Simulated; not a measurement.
# Br- + ClF (BrClF−): an exchange reaction of three atoms

Aim: map the energy of Br- + ClF (the system Br + ClF), charge −1 over two coordinates, and find its wells, ridges and stiffness.

Computed with an electronic-structure code. Level: RKS PBE0-D4/def2-SVPD.

## (1) The part Br− alone

input.yaml reads:

```yaml
crystal:
  periodic: [false, false, false]
  atoms:
    - { symbol: Br, position_ang: [0.0, 0.0, 0.0] }
total_charge: -1
basis:
  gaussian: { orbitals: def2-SVPD }
hamiltonian:
  xc: pbe0
```

The run is started by

```
$ dft run input.yaml --threads 1 --pin off --max-ram 2560MiB --backend cpu --events-out ev --progress --plain --runs-dir out
```

Standard output:

```text
Warning: RAYON_NUM_THREADS=1 ignored (pool sized by the plan → 1); use --threads N
Engine: dft, aarch64-unknown-linux-gnu
Functional definition: PBE0
  parameter a = 0.25
  parameter kappa = 0.804
  parameter beta = 0.06672455060314922
  exchange = (1 - a)*pbe_x(kappa = kappa, mu = beta*pi^2/3) + a*exact_x
  correlation = pbe_c(beta = beta)
276 factors; integrals over basis functions are off by at most 5.7e-5 eV
mean field evaluation 1: about -70030.5164 eV, gradient 2.9e1 eV
mean field evaluation 2: about -70030.5257 eV, gradient 3.2e1 eV
mean field evaluation 4: about -70032.1093 eV, gradient 1.9e-1 eV
mean field evaluation 8: about -70032.1111 eV, gradient 3.2e-4 eV
mean field -70032.11113746 eV, -2573.6326148317 hartree, gradient 9.8e-6 eV, S^2 0.000000; 0 other end points of the search recorded, 0 dependent functions left out
reference -70032.11115424 eV, -2573.6326154484 hartree; 18, 18 occupied and 23, 23 virtual orbitals, 276 factors
Total energy: -70032.11115424 eV, -2573.6326154484 hartree
```

Wall time 0.3 s (1 thread of Arm Neoverse V2, shared host); peak memory 0.068 GiB.

## (2) The part ClF alone

input.yaml reads:

```yaml
crystal:
  periodic: [false, false, false]
  atoms:
    - { symbol: Cl, position_ang: [0.0, 0.0, 0.0] }
    - { symbol: F, position_ang: [1.62, 0.0, 0.0] }
basis:
  gaussian: { orbitals: def2-SVPD }
hamiltonian:
  xc: pbe0
  dispersion: d4
output:
  forces: true
relax:
  f_tol: 0.003
  max_steps: 120
```

The run is started by

```
$ dft run input.yaml --threads 1 --pin off --max-ram 2560MiB --backend cpu --events-out ev --progress --plain --runs-dir out
```

Standard output, cut to the lines that bear on the results:

```text
Warning: RAYON_NUM_THREADS=1 ignored (pool sized by the plan → 1); use --threads N
[...]
[... 1 set-up line as earlier in the session ...]
[...]
491 factors; integrals over basis functions are off by at most 4.1e-4 eV
[...]
mean field -15224.61157002 eV, -559.4941555858 hartree, gradient 1.6e-5 eV, S^2 0.000000; 0 other end points of the search recorded, 0 dependent functions left out
[...]
reference -15224.61159952 eV, -559.4941566701 hartree; 13, 13 occupied and 37, 37 virtual orbitals, 491 factors
relax step   1: F+E_penalty+E_count = -15224.62187292 eV  Δ(F+E_penalty+E_count) = +0.000e0 eV  max|allowed force component| = 8.083e-1 eV/Å  Δτ_max = 0.0000 Å  (23 SCF iters, accepted)
[...]
relax step   4: F+E_penalty+E_count = -15224.63188819 eV  Δ(F+E_penalty+E_count) = -3.360e-6 eV  max|allowed force component| = 1.882e-2 eV/Å  Δτ_max = 0.0007 Å  (19 SCF iters, accepted)
[...]
relax step   5: F+E_penalty+E_count = -15224.63189418 eV  Δ(F+E_penalty+E_count) = -5.987e-6 eV  max|allowed force component| = 8.327e-6 eV/Å  Δτ_max = 0.0003 Å  (18 SCF iters, accepted)
491 factors; integrals over basis functions are off by at most 4.3e-4 eV
mean field -15224.62159775 eV, -559.4945240982 hartree, gradient 1.6e-5 eV, S^2 0.000000; 1 other end points of the search recorded, 0 dependent functions left out
[...]
reference -15224.62162739 eV, -559.4945251872 hartree; 13, 13 occupied and 37, 37 virtual orbitals, 491 factors
Total energy: -15224.63192381 eV, -559.4949035740 hartree
Atom 0 at    -0.012697     0.000000    -0.000000 Å, force    -0.000008    -0.000000     0.000000 eV/Å
Atom 1 at     1.632697    -0.000000     0.000000 Å, force     0.000008     0.000000    -0.000000 eV/Å
Dipole moment:    -0.196089    -0.000000    -0.000000 e Å
```

Run time: 3.2 s. Hardware: 1 thread of Arm Neoverse V2, shared host; peak memory 0.086 GiB.

Step by step:

```csv
step,energy from step 1 (eV),largest force component (eV/Å)
1,0.0000,0.8083
2,-0.0064,0.4759
3,-0.0100,0.0236
4,-0.0100,0.0188
5,-0.0100,0.0000
```

The bond:

```csv
bond,before (Å),after (Å),change (Å)
Cl1–F2,1.620,1.645,+0.025
```

## (3) Setting up the map

First coordinate, distance Br1–Cl2: 17 values from 1.776 to 3.776 Å. Second coordinate, distance Cl2–F3: 17 values from 1.296 to 3.296 Å.

Nothing else is relaxed (the angle Br1–Cl2–F3 is fixed at 140 degrees). Energies count from Br with charge -1 far from the relaxed ClF (each part in its own basis). Points are written as (first, second).

Below, 3 of the grid's runs; all are launched alike.

## (4) Grid point (2.588 Å, 1.979 Å)

input.yaml reads:

```yaml
crystal:
  periodic: [false, false, false]
  atoms:
    - { symbol: Br, position_ang: [-2.588, 0.0, 0.0] }
    - { symbol: Cl, position_ang: [0.0, 0.0, 0.0] }
    - { symbol: F, position_ang: [1.516002, 1.272077, 0.0] }
total_charge: -1
basis:
  gaussian: { orbitals: def2-SVPD }
hamiltonian:
  xc: pbe0
  dispersion: d4
output:
  forces: true
```

The run is started by

```
$ dft run input.yaml --threads 1 --pin off --max-ram 2560MiB --backend cpu --events-out ev --progress --plain --runs-dir out
```

Standard output, cut to the lines that bear on the results:

```text
Warning: RAYON_NUM_THREADS=1 ignored (pool sized by the plan → 1); use --threads N
[...]
[... 1 set-up line as earlier in the session ...]
[...]
859 factors; integrals over basis functions are off by at most 3.3e-4 eV
[...]
mean field -85257.54775668 eV, -3133.1570904166 hartree, gradient 7.6e-6 eV, S^2 0.000000; 0 other end points of the search recorded, 0 dependent functions left out
[...]
reference -85257.54778704 eV, -3133.1570915321 hartree; 31, 31 occupied and 60, 60 virtual orbitals, 859 factors
Total energy: -85257.59448064 eV, -3133.1588074905 hartree
Atom 0 at    -2.588000     0.000000     0.000000 Å, force     0.149386    -0.688720    -0.000000 eV/Å
Atom 1 at     0.000000     0.000000     0.000000 Å, force    -0.534488     1.541305     0.000000 eV/Å
Atom 2 at     1.516002     1.272077     0.000000 Å, force     0.385103    -0.852585    -0.000000 eV/Å
Dipole moment:    -0.631923    -0.262611    -0.000000 e Å
```

Wall time 2.3 s (1 thread of Arm Neoverse V2, shared host); peak memory 0.17 GiB.

On the map this point reads −20 kcal/mol.

## (5) Grid point (2.588 Å, 2.243 Å)

Changes to input.yaml since step 4:

```diff
@@ -5,3 +5,3 @@
     - { symbol: Cl, position_ang: [0.0, 0.0, 0.0] }
-    - { symbol: F, position_ang: [1.516002, 1.272077, 0.0] }
+    - { symbol: F, position_ang: [1.718238, 1.441773, 0.0] }
 total_charge: -1
```

The run is started by

```
$ dft run input.yaml --threads 1 --pin off --max-ram 2560MiB --backend cpu --events-out ev --progress --plain --runs-dir out
```

Standard output, cut to the lines that bear on the results:

```text
Warning: RAYON_NUM_THREADS=1 ignored (pool sized by the plan → 1); use --threads N
[...]
[... 1 set-up line as earlier in the session ...]
[...]
859 factors; integrals over basis functions are off by at most 3.6e-4 eV
[...]
mean field -85257.35771869 eV, -3133.1501066491 hartree, gradient 2.2e-5 eV, S^2 0.000000; 0 other end points of the search recorded, 0 dependent functions left out
[...]
reference -85257.35775004 eV, -3133.1501078012 hartree; 31, 31 occupied and 60, 60 virtual orbitals, 859 factors
Total energy: -85257.40359760 eV, -3133.1517926681 hartree
Atom 0 at    -2.588000     0.000000     0.000000 Å, force     0.838510    -0.539584     0.000000 eV/Å
Atom 1 at     0.000000     0.000000     0.000000 Å, force    -0.455204     1.673932    -0.000000 eV/Å
Atom 2 at     1.718238     1.441773     0.000000 Å, force    -0.383306    -1.134347     0.000000 eV/Å
Dipole moment:    -1.132628    -0.447775     0.000000 e Å
```

Wall time 2.5 s (1 thread of Arm Neoverse V2, shared host); peak memory 0.16 GiB.

That is −15 kcal/mol from the zero.

## (6) Point (2.106 Å, 2.108 Å)

input.yaml reads:

```yaml
crystal:
  periodic: [false, false, false]
  atoms:
    - { symbol: Br, position_ang: [-2.106, 0.0, 0.0] }
    - { symbol: Cl, position_ang: [0.0, 0.0, 0.0] }
    - { symbol: F, position_ang: [1.614822, 1.354996, 0.0] }
total_charge: -1
basis:
  gaussian: { orbitals: def2-SVPD }
hamiltonian:
  xc: pbe0
  dispersion: d4
output:
  forces: true
```

The run is started by

```
$ dft run input.yaml --threads 1 --pin off --max-ram 2560MiB --backend cpu --events-out ev --progress --plain --runs-dir out
```

Standard output, cut to the lines that bear on the results:

```text
Warning: RAYON_NUM_THREADS=1 ignored (pool sized by the plan → 1); use --threads N
[...]
[... 1 set-up line as earlier in the session ...]
[...]
859 factors; integrals over basis functions are off by at most 6.7e-4 eV
[...]
mean field -85257.02577631 eV, -3133.1379079916 hartree, gradient 1.5e-5 eV, S^2 0.000000; 0 other end points of the search recorded, 0 dependent functions left out
[...]
reference -85257.02580498 eV, -3133.1379090454 hartree; 31, 31 occupied and 60, 60 virtual orbitals, 859 factors
Total energy: -85257.07546020 eV, -3133.1397338411 hartree
Atom 0 at    -2.106000     0.000000     0.000000 Å, force    -3.689509    -0.885444     0.000000 eV/Å
Atom 1 at     0.000000     0.000000     0.000000 Å, force     2.445325     0.996219    -0.000000 eV/Å
Atom 2 at     1.614822     1.354996     0.000000 Å, force     1.244184    -0.110776     0.000000 eV/Å
Dipole moment:    -1.344883    -0.571078     0.000000 e Å
```

Wall time 2.4 s (1 thread of Arm Neoverse V2, shared host); peak memory 0.17 GiB.

Energy on the map's scale: −8 kcal/mol.

## (7) All points together

289 points were computed. Energies in kcal/mol, from Br with charge -1 far from the relaxed ClF (each part in its own basis); the table lists every other line.

```tsv
distance Cl2–F3 (Å) ↓, distance Br1–Cl2 (Å) →	1.776	1.910	2.106	2.335	2.588	2.862	3.152	3.457	3.776
3.296	59	21	0	−2	5	16	27	36	43
2.977	57	19	−3	−6	1	12	22	31	37
2.672	56	16	−6	−10	−5	5	15	23	29
2.382	56	16	−9	−16	−12	−4	5	12	17
2.108	63	21	−8	−18	−18	−13	−7	−1	3
1.855	85	39	4	−13	−19	−19	−15	−11	−7
1.626	129	77	33	6	−8	−12	−12	−10	−8
1.430	203	144	89	52	32	23	20	20	20
1.296	290	228	167	125	101	90	85	84	84
```

On the same grid, largest force on an atom (eV/Å):

```csv
"distance Cl2–F3 (Å) ↓, distance Br1–Cl2 (Å) →",1.776,1.910,2.106,2.335,2.588,2.862,3.152,3.457,3.776
3.296,17.3,8.4,2.2,0.7,1.7,1.8,1.5,1.1,0.7
2.977,17.4,8.5,2.5,0.8,1.6,1.7,1.4,1.0,1.0
2.672,17.5,8.7,2.8,1.1,1.5,1.6,1.3,1.4,1.5
2.382,17.8,9.1,2.9,1.4,1.7,1.7,1.8,1.9,2.0
2.108,18.5,9.9,3.8,1.5,1.7,1.8,1.8,2.0,2.1
1.855,19.6,11.3,5.2,2.3,1.4,1.4,1.3,1.3,1.4
1.626,21.3,13.4,8.5,6.3,4.7,3.5,2.8,2.4,2.1
1.430,23.3,20.8,18.6,16.5,15.0,14.0,13.4,13.0,12.8
1.296,36.4,35.9,34.4,32.9,31.9,31.2,30.7,30.4,30.2
```

## (8) Results

| quantity | value |
| --- | --- |
| lowest point | (2.588 Å, 1.979 Å), −20 kcal/mol |
| highest computed point | (1.776 Å, 1.296 Å), 310 kcal/mol above the lowest |
| largest force on an atom (eV/Å) | 0.6 at (3.776 Å, 1.737 Å) to 36.4 at (1.776 Å, 1.296 Å); 1.6 at the lowest point |
| time for the whole task | 19 min on 1 thread, shared host |

What this shows: The lowest computed point is at (2.588 Å, 1.979 Å), −20 kcal/mol from Br with charge -1 far from the relaxed ClF (each part in its own basis). It is the only kind of minimum in the scanned range. The highest computed point, (1.776 Å, 1.296 Å), lies 310 kcal/mol above the lowest. Round the minimum the valley is strongly tilted: raising distance Br1–Cl2 shifts the best value of distance Cl2–F3 downwards (coupling k₁₂/√(k₁₁k₂₂) about 0.7). 
